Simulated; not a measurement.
# Ag3P2: one candidate of a structure search, part 2 of 2

The task: take a trial cell of Ag3P2 to zero force and stress.

DFT PBE, scalar-relativistic, plane waves, PAW. The steps go on from the part before.

## Step 4: Final relaxation

The end of the coarse run is made exact in the group found at a tolerance of 0.06 Å and reduced to its primitive cell.

File input.yaml:

```yaml
crystal:
  lattice:
    - [4.1774393814, 0.0, 0.0]
    - [0.0, 4.1774393814, 0.0]
    - [0.0, 0.0, 5.9392797319]
  atoms:
    - { symbol: Ag, position: [0.0, 0.0, 0.0] }
    - { symbol: Ag, position: [0.5, 0.5, 0.5] }
    - { symbol: Ag, position: [0.0, 0.0, 0.5] }
    - { symbol: P, position: [0.5, 0.0, 0.7553650737] }
    - { symbol: P, position: [0.0, 0.5, 0.2446349263] }
basis:
  ecutwfc: 420
kpoints:
  mp_grid: { grid: [10, 10, 6] }
hamiltonian:
  xc: pbe
scf:
  occupations: { method: gaussian, width: 0.1 }
output:
  forces: true
  stress: true
  eigenvalues: true
  write_density: true
  write_potential: true
  elf: true
  volumetric_format: npy
relax:
  adjacent_minimum: "off"
  f_tol: 0.01
  max_steps: 80
  cell: { stress_tol: 0.05 }
```

Command:

```console
> dft run input.yaml --threads 1 --pin off --max-ram 2560MiB --backend cpu --events-out ev --progress --plain --runs-dir out
```

Log:

```text
Warning: RAYON_NUM_THREADS=1 ignored (pool sized by the plan → 1); use --threads N
Engine: dft, x86_64-unknown-linux-gnu
Pseudopotentials: kind: paw
Pseudopotential: Ag, paw, valence charge 19, recommended cutoff 420 eV (normal), Ag.paw
Pseudopotential: P, paw, valence charge 5, recommended cutoff 420 eV (normal), P.paw
Functional definition: PBE
  parameter kappa = 0.804
  parameter beta = 0.06672455060314922
  exchange = pbe_x(kappa = kappa, mu = beta*pi^2/3)
  correlation = pbe_c(beta = beta)
Crystal: 5 atoms, lattice volume = 103.646 Å³
Basis set: ecut = 420 eV, 1979 PW (Γ), exchange–correlation on 60×60×80 points (8 copies of the dense FFT grid, shifted against one another)
Bands: 41, of which v1, the nominal top of the filled ones, is band 34 counted from 1 (33 counted from 0)
Symmetry: 8 space group operations
Space group: P-4m2 (ITA 115), of the structure as read, at distance tolerance 4.7e-5 Å
k-points: 84 of 600 (time reversal used)
Non-local potential: Ag, projectors of the file, l = 0: 3, l = 1: 2, l = 2: 2, l = 3: 1
Non-local potential: P, projectors of the file, l = 0: 2, l = 1: 2, l = 2: 2
PAW form: soft (Blöchl's): semilocal exchange-correlation on the pseudo side does not see the compensation charge
PAW one-centre angular grid: Ag, 590 points (default); XC on 64 Gauss nodes
PAW one-centre angular grid: P, 110 points (default); XC on 64 Gauss nodes
Initial density: superposition of atomic densities (neutral atoms: chi_scale 0, normalization atom), corrected by the library's trained network
Initial wavefunctions: pseudopotential atomic-orbital guess
Functional: x = pbe(κ = 0.804, μ = 0.2195149727645171), c = pbe(β = 0.06672455060314922)
SCF iter   1: F=—  HF=-24281.368264 eV  |F-HF|=—  |Δ(HF+E_count)|=         —  Δρ=1.81e-3  dr2=3.78e-3  ethr=1.77e-3  ⟨swp⟩=6.7  Hψ=14162  notcnv=0  defer=37
preconditioner: auto → LDOS  [metal: Δε(μ)=0.005 eV  Ē_g=9.017 eV  σ=0.100 eV  W_gap=0.03  n_scr=28 (ndim 8)  ℏωp=23.9 eV  f_vac=0.085  D(μ)=3.43/eV (n_scr^D=28)  β→1.0]
SCF iter   2: F=—  HF=-24281.368446 eV  |F-HF|=—  |Δ(HF+E_count)|=   1.82e-4  Δρ=6.35e-4  dr2=3.39e-4  ethr=5.64e-6  ⟨swp⟩=3.1  Hψ=7716  notcnv=0  defer=61
SCF iter   3: F=—  HF=-24281.368467 eV  |F-HF|=—  |Δ(HF+E_count)|=   2.11e-5  Δρ=4.45e-4  dr2=1.72e-4  ethr=5.06e-7  ⟨swp⟩=2.0  Hψ=6057  notcnv=0  defer=61
SCF iter   4: F=—  HF=-24281.368423 eV  |F-HF|=—  |Δ(HF+E_count)|=   4.41e-5  Δρ=9.17e-5  dr2=9.47e-6  ethr=2.56e-7  ⟨swp⟩=2.0  Hψ=5783  notcnv=0  defer=61
SCF iter   5: F=—  HF=-24281.368410 eV  |F-HF|=—  |Δ(HF+E_count)|=   1.25e-5  Δρ=2.13e-5  dr2=6.72e-7  ethr=1.41e-8  ⟨swp⟩=2.0  Hψ=4979  notcnv=0  defer=61
SCF iter   6: F=-24281.368410 eV  HF=-24281.368410 eV  |F-HF|=4.04e-8  |Δ(HF+E_count)|=   4.04e-8  Δρ=7.26e-6  dr2=6.34e-8  ethr=1.49e-10  ⟨swp⟩=15.4  Hψ=26263  notcnv=0
SCF 1 converged in 6 iterations: F = -24281.368410 eV  dr2 = 6.34e-8
relax step   1: F+E_penalty+E_count = -24281.36841022 eV  Δ(F+E_penalty+E_count) = +0.000e0 eV  max|allowed force component| = 4.554e-2 eV/Å  Δτ_max = 0.0000 Å  P = -0.036 GPa  Ω = 103.646 Å³  (6 SCF iters, dr2 threshold 1.00e-7 eV, accepted)
Crystal: 5 atoms, lattice volume = 103.522 Å³
Basis set: ecut = 420 eV, 1963 PW (Γ), exchange–correlation on 60×60×80 points (8 copies of the dense FFT grid, shifted against one another)
Initial density: handed on by an earlier stage of this run
Initial wavefunctions: those handed on with the density
iter 1 solved again at ethr=2.18e-7 eV; its pass at ethr=3.10e-3 eV (dr2=1.46e-4 eV) is discarded
SCF iter   1: F=—  HF=-24281.368966 eV  |F-HF|=—  |Δ(HF+E_count)|=         —  Δρ=3.60e-4  dr2=1.39e-4  ethr=2.18e-7  ⟨swp⟩=3.0  Hψ=15951  notcnv=0
preconditioner: auto → LDOS  [metal: Δε(μ)=0.008 eV  Ē_g=9.011 eV  σ=0.100 eV  W_gap=0.05  n_scr=28 (ndim 8)  ℏωp=23.9 eV  f_vac=0.083  D(μ)=3.45/eV (n_scr^D=28)  β→1.0]
SCF iter   2: F=—  HF=-24281.368960 eV  |F-HF|=—  |Δ(HF+E_count)|=   6.01e-6  Δρ=2.09e-4  dr2=3.25e-5  ethr=2.08e-7  ⟨swp⟩=2.0  Hψ=6167  notcnv=0
SCF iter   3: F=—  HF=-24281.368930 eV  |F-HF|=—  |Δ(HF+E_count)|=   3.04e-5  Δρ=6.52e-5  dr2=4.65e-6  ethr=4.86e-8  ⟨swp⟩=2.0  Hψ=6091  notcnv=0
SCF iter   4: F=—  HF=-24281.368929 eV  |F-HF|=—  |Δ(HF+E_count)|=   1.01e-6  Δρ=1.56e-5  dr2=3.21e-7  ethr=6.94e-9  ⟨swp⟩=2.0  Hψ=4785  notcnv=0
SCF iter   5: F=-24281.368929 eV  HF=-24281.368929 eV  |F-HF|=7.24e-9  |Δ(HF+E_count)|=   5.42e-8  Δρ=3.17e-6  dr2=1.04e-8  ethr=1.93e-10  ⟨swp⟩=11.3  Hψ=24124  notcnv=0
SCF 2 converged in 5 iterations: F = -24281.368929 eV  dr2 = 1.04e-8
relax step   2: F+E_penalty+E_count = -24281.36892884 eV  Δ(F+E_penalty+E_count) = -5.186e-4 eV  max|allowed force component| = 1.857e-2 eV/Å  Δτ_max = 0.0051 Å  P = -0.013 GPa  Ω = 103.522 Å³  energy of the carried Pulay correction = +3.441e-5 eV  (5 SCF iters, dr2 threshold 1.30e-7 eV, accepted)
Crystal: 5 atoms, lattice volume = 103.446 Å³
iter 1 solved again at ethr=8.34e-8 eV; its pass at ethr=3.10e-3 eV (dr2=5.59e-5 eV) is discarded
SCF iter   1: F=—  HF=-24281.369043 eV  |F-HF|=—  |Δ(HF+E_count)|=         —  Δρ=2.30e-4  dr2=5.85e-5  ethr=8.34e-8  ⟨swp⟩=3.0  Hψ=15326  notcnv=0
preconditioner: auto → LDOS  [metal: Δε(μ)=0.010 eV  Ē_g=9.013 eV  σ=0.100 eV  W_gap=0.05  n_scr=28 (ndim 8)  ℏωp=23.9 eV  f_vac=0.082  D(μ)=3.46/eV (n_scr^D=28)  β→1.0]
SCF iter   2: F=—  HF=-24281.369056 eV  |F-HF|=—  |Δ(HF+E_count)|=   1.34e-5  Δρ=1.32e-4  dr2=1.29e-5  ethr=8.34e-8  ⟨swp⟩=2.0  Hψ=6163  notcnv=0
SCF iter   3: F=—  HF=-24281.369031 eV  |F-HF|=—  |Δ(HF+E_count)|=   2.56e-5  Δρ=4.28e-5  dr2=2.02e-6  ethr=1.93e-8  ⟨swp⟩=2.0  Hψ=6176  notcnv=0
SCF iter   4: F=—  HF=-24281.369030 eV  |F-HF|=—  |Δ(HF+E_count)|=   4.41e-7  Δρ=1.05e-5  dr2=1.46e-7  ethr=3.01e-9  ⟨swp⟩=2.1  Hψ=4848  notcnv=0
SCF iter   5: F=-24281.369030 eV  HF=-24281.369030 eV  |F-HF|=3.10e-9  |Δ(HF+E_count)|=   2.57e-8  Δρ=2.06e-6  dr2=4.33e-9  ethr=3.22e-11  ⟨swp⟩=11.2  Hψ=24012  notcnv=0
SCF 3 converged in 5 iterations: F = -24281.369030 eV  dr2 = 4.33e-9
relax step   3: F+E_penalty+E_count = -24281.36903020 eV  Δ(F+E_penalty+E_count) = -1.014e-4 eV  max|allowed force component| = 5.621e-4 eV/Å  Δτ_max = 0.0034 Å  P = -0.000 GPa  Ω = 103.446 Å³  energy of the carried Pulay correction = +5.547e-5 eV  (5 SCF iters, dr2 threshold 2.16e-8 eV, accepted)
Initial wavefunctions: pseudopotential atomic-orbital guess (no wavefunctions were taken with the density)
iter 1 solved again at ethr=2.10e-7 eV; its pass at ethr=3.10e-3 eV (dr2=1.41e-4 eV) is discarded
SCF iter   1: F=—  HF=-24281.368969 eV  |F-HF|=—  |Δ(HF+E_count)|=         —  Δρ=8.40e-6  dr2=2.11e-8  ethr=2.10e-7  ⟨swp⟩=3.7  Hψ=22764  notcnv=0
eigensolver tolerance schedule: the retry pair's looser diagonalisation over-reported the residual by 6674.16 of it (diagonalisation noise at 0.83 of the residual, at the tolerance the schedule requests for it); recorded, not acted on — ethr = c·dr2/N_el stays at c = 1.0e-1
preconditioner: auto → LDOS  [metal: Δε(μ)=0.009 eV  Ē_g=9.014 eV  σ=0.100 eV  W_gap=0.05  n_scr=28 (ndim 8)  ℏωp=23.9 eV  f_vac=0.082  D(μ)=3.46/eV (n_scr^D=28)  β→1.0]
SCF iter   2: F=—  HF=-24281.368972 eV  |F-HF|=—  |Δ(HF+E_count)|=   3.16e-6  Δρ=4.84e-6  dr2=1.67e-8  ethr=3.15e-11  ⟨swp⟩=3.6  Hψ=8127  notcnv=0
SCF iter   3: F=—  HF=-24281.368972 eV  |F-HF|=—  |Δ(HF+E_count)|=   6.03e-9  Δρ=8.99e-7  dr2=4.14e-10  ethr=2.49e-11  ⟨swp⟩=2.0  Hψ=6263  notcnv=0
SCF iter   4: F=-24281.368972 eV  HF=-24281.368972 eV  |F-HF|=7.28e-12  |Δ(HF+E_count)|=  5.09e-10  Δρ=1.86e-7  dr2=3.19e-11  ethr=1.00e-12  ⟨swp⟩=7.3  Hψ=20646  notcnv=0
SCF 4 converged in 4 iterations: F = -24281.368972 eV  dr2 = 3.19e-11
relax step   4: F+E_penalty+E_count = -24281.36897199 eV  Δ(F+E_penalty+E_count) = +5.821e-5 eV  max|allowed force component| = 5.437e-4 eV/Å  Δτ_max = 0.0000 Å  P = -0.000 GPa  Ω = 103.446 Å³  stress off target by 2.93e-3 GPa  SCF on the basis re-selected at this cell (its energy is not comparable with the rows above)  (4 SCF iters)
basis re-selected at this cell: Δ(F+E_penalty+E_count) = +5.821e-5 eV, ΔP = +0.000 GPa vs the last step (what re-selecting the basis moved, of the pressure what is left beyond the Pulay correction that the steps carried, after the strain that the cell walked since its last selection, with what the two solves' SCF thresholds leave and, on support functions, any second-order correction that the steps lacked; it is no measure of the basis error at this ecutwfc). This SCF's stress stands 2.93e-3 GPa from its target on what of the cell is left free (relax.cell.stress_tol is 5.00e-2 GPa) and its largest allowed force component is 5.44e-4 eV/Å (relax.f_tol is 1.00e-2 eV/Å): within both
SCF converged after 4 iterations
Free energy (F): -24281.368972 eV
Harris-Foulkes:  -24281.368972 eV  (|F-HF|=7.28e-12)
Internal energy: -24281.351664 eV  (E = F + TS)
E sigma→0 (E₀):  -24281.360318 eV
Entropy (-TS):   -0.017308 eV (-3.462 meV/atom)
Fermi energy:    10.318480 eV
--- Per-component energies (eV) ---
  E_band       = -1058.256302
  E_kinetic    = 1715.762724
  E_local      = -9879.578928  (includes V_loc(G=0)·N_el)
  E_nonlocal   = 305.422744
  E_hartree    = 4434.317010
  E_xc         = -675.295357
  E_vxc        = -823.292628  (∫ρ·V_xc dr)
  E_paw        = -12842.096497  (= ΣΔE_a)
  E_vpaw       = -1245.204877  (= ΣTr[D̂ρ^β])
  E_aug_tail   = 0.000942  (compensation charges beyond the density's cutoff)
  E_ewald      = -7339.884302
  E_smearing   = -0.017308  (= −TS)
  E_closure    = 0.000000  (closes the sum)
  Σ components = -24281.368972   (vs F -24281.368972, Δ=0.00e0)
--- Forces (eV/Å), atoms counted from 1 ---
  atom   1  Ag     0.00000000     0.00000000     0.00000000
  atom   2  Ag     0.00000000    -0.00000000    -0.00000000
  atom   3  Ag    -0.00000000     0.00000000    -0.00000000
  atom   4  P     -0.00000000     0.00000000     0.00054368
  atom   5  P     -0.00000000     0.00000000    -0.00054368
  max |Σ_I F_I| component: 2.53e-16 eV/Å
--- Stress (GPa, compression-positive) ---
       -0.001914       0.000000      -0.000000
        0.000000      -0.001914      -0.000000
       -0.000000      -0.000000       0.002932
  P = ⅓ Tr σ = -0.0003 GPa (-0.003 kbar)
--- Band table (eV; the first three rows and the last of 84) ---
  k-point 0: bands = ["-81.8443", "-81.6951", "-81.6801", "-45.3380", "-45.3223", "-45.3223", "-45.1774", "-45.1577", "-45.1577", "-45.1510", "-45.1510", "-45.1324", "-0.9381", "0.1054", "4.2467", "4.3373", "4.3373", "4.5031", "4.7154", "4.9732", "5.7234", "5.7234", "6.1295", "6.1555", "6.3072", "6.3072", "6.5031", "6.6577", "7.3121", "8.2047", "8.8228", "8.8228", "11.8774", "11.8968", "12.0091", "12.0091", "13.6669", "14.2622", "15.5843", "15.5843", "15.9277"]
  k-point 1: bands = ["-81.8443", "-81.6951", "-81.6801", "-45.3363", "-45.3223", "-45.3223", "-45.1791", "-45.1577", "-45.1577", "-45.1510", "-45.1510", "-45.1324", "-0.8764", "0.0348", "4.2403", "4.3886", "4.3886", "4.4639", "4.7175", "5.0604", "5.6436", "5.6436", "6.0105", "6.1525", "6.2560", "6.2560", "6.5330", "6.6539", "7.3120", "8.3607", "9.0310", "9.0310", "11.0894", "11.7559", "11.7559", "12.7397", "13.7307", "14.3479", "15.7090", "15.8588", "15.8588"]
  k-point 2: bands = ["-81.8443", "-81.6951", "-81.6801", "-45.3329", "-45.3223", "-45.3223", "-45.1826", "-45.1577", "-45.1577", "-45.1510", "-45.1510", "-45.1324", "-0.7088", "-0.1513", "4.2274", "4.3917", "4.5177", "4.5177", "4.7215", "5.3000", "5.4427", "5.4427", "5.8421", "6.1464", "6.1887", "6.1887", "6.4004", "6.6514", "7.3120", "8.8481", "9.5316", "9.5316", "10.3366", "11.1811", "11.1811", "13.5222", "13.9101", "14.5592", "15.2920", "16.5144", "16.5144"]
  k-point 83: bands = ["-81.8441", "-81.6951", "-81.6802", "-45.3309", "-45.3250", "-45.3250", "-45.1843", "-45.1582", "-45.1582", "-45.1494", "-45.1494", "-45.1325", "0.1138", "0.1138", "4.4655", "4.6205", "5.0720", "5.2763", "5.2993", "5.2993", "5.3919", "5.9338", "5.9747", "5.9819", "6.0688", "6.3190", "6.3190", "6.7885", "6.7885", "7.0757", "7.9844", "7.9844", "8.5248", "8.6737", "9.0996", "16.0124", "16.0124", "16.2393", "16.2808", "16.5425", "17.0148"]
--- Relaxed structure (3 steps of the walk, 3 accepted, 1 SCFs on fresh bases) ---
  F+E_penalty+E_count = -24281.36897199 eV   max|allowed force component| = 5.437e-4 eV/Å   (the final SCF, on the basis selected at the relaxed cell)
  cell:  # Å, volume = 103.4462 Å³
    - [4.180803776299851, 0.0, 1.1389926537609805e-32]
    - [0.0, 4.180803776299851, 0.0]
    - [1.6193642482008863e-32, 0.0, 5.918272827055808]
  atoms:
    - { symbol: Ag, position: [2.604826352295536e-33, 0.0, 0.0] }
    - { symbol: Ag, position: [0.5, 0.5, 0.5] }
    - { symbol: Ag, position: [-1.4522483203063609e-33, 0.0, 0.5] }
    - { symbol: P, position: [0.5, 0.0, 0.756783830982167] }
    - { symbol: P, position: [-6.915468191935064e-35, 0.5, 0.24321616901783305] }
```

Run time: 5 min. Hardware: 1 thread of Intel Xeon at 2.50GHz (Skylake/Cascade Lake), shared host; peak memory 0.54 GiB.

The steps of the relaxation:

```csv
step,E - E(step 1) (eV/cell),largest force component (eV/Å),pressure (GPa),volume (Å³)
1,0.0000,0.0455,-0.04,103.65
2,-0.0005,0.0186,-0.01,103.52
3,-0.0006,0.0006,0.00,103.45
4,-0.0006,0.0005,0.00,103.45
```

Step 1 is the start. Step 4 repeats the geometry before it on a plane-wave basis chosen anew for that cell, so its energy need not be comparable with the rows above.

|  | before | after | change |
| --- | --- | --- | --- |
| a (Å) | 4.177 | 4.181 | +0.1 % |
| b (Å) | 4.177 | 4.181 | +0.1 % |
| c (Å) | 5.939 | 5.918 | -0.4 % |
| volume (Å³/atom) | 20.73 | 20.69 | -0.2 % |
| shortest distance (Å) | 2.544 | 2.538 | -0.2 % |
| space group (0.01 Å) | P-4m2 | P-4m2 | same |

The run keeps the 8 symmetry operations of the start, so it could not have lowered the symmetry.

Density in a lattice plane of the grid's cell (edges 4.18 and 5.92 Å, at 0.000 of the third edge), which holds Ag and P.

Values in e/Å³, 12 rows by 8 columns:
```
 9.06  3.39  0.46  0.40  0.48  0.40  0.46  3.39
 0.67  0.43  0.42  0.72  0.52  0.72  0.42  0.43
 0.20  0.22  0.43  0.58  0.07  0.58  0.43  0.22
 0.67  0.42  0.38  0.65  0.58  0.65  0.38  0.42
 9.06  3.39  0.43  0.34  0.39  0.34  0.43  3.39
21.09  8.13  0.55  0.15  0.13  0.15  0.55  8.13
 9.06  3.36  0.31  0.08  0.06  0.08  0.31  3.36
 0.67  0.37  0.11  0.04  0.03  0.04  0.11  0.37
 0.20  0.15  0.07  0.03  0.02  0.03  0.07  0.15
 0.67  0.37  0.11  0.03  0.02  0.03  0.11  0.37
 9.06  3.36  0.31  0.07  0.04  0.07  0.31  3.36
21.11  8.11  0.55  0.15  0.13  0.15  0.55  8.11
```
Columns run along the first of these edges and rows up along the second, over one cell in 8 and 12 even steps from the bottom left corner. Atoms in the plane (fractional): Ag at (0.00, 1.00), Ag at (1.00, 0.50), P at (0.50, 0.76).

ELF in the same plane.

Ten even steps from '0' (0.00) to '9' (0.87):
```
8764236888632467
6542369999963245
3322589767985223
1124797101797421
1124784000487421
1123686101686321
3322478767874223
6542247888742245
8764224565422467
9864222333222468
8764211111112467
6643211000112346
3322110000011223
1111100000001111
1111100000001111
1111100000001111
3322110000011223
6643211000112346
8764221222122467
9864223555322468
```
Columns run along the first of these edges and rows up along the second, over one cell in 16 and 20 even steps from the bottom left corner. Atoms in the plane (fractional): Ag at (0.00, 1.00), Ag at (1.00, 0.50), P at (0.50, 0.76).

Both are smooth fields of the valence electrons: close to the nuclei they are not physical.

The highest ELF values outside the cores: 0.85 on the P–Ag line, 0.8 Å from P; 0.84 in the shell around P, 0.8 Å from P.

## Step 5: Outcome

What follows sums up all 2 parts. Changes of volume or cell count from the first structure of part 1.

| quantity | value |
| --- | --- |
| symmetry at the end (tolerance 0.05 Å) | space group P-4m2 (No. 115) |
| conventional cell | a = 4.181 Å, b = 4.181 Å, c = 5.918 Å, α = 90.00°, β = 90.00°, γ = 90.00° |
| volume | 20.69 Å³/atom |
| energy over the elements, black P | +0.33 eV/atom |
| gap on the mesh | none (metal) |

What this shows: The space group P-4m2 (No. 115) is kept, and the volume per atom shrinks by 14.9 % from the first guess. With a positive formation energy it can't be a ground state. No finished test with a distortion of lower symmetry is shown, so the end may be a saddle point.
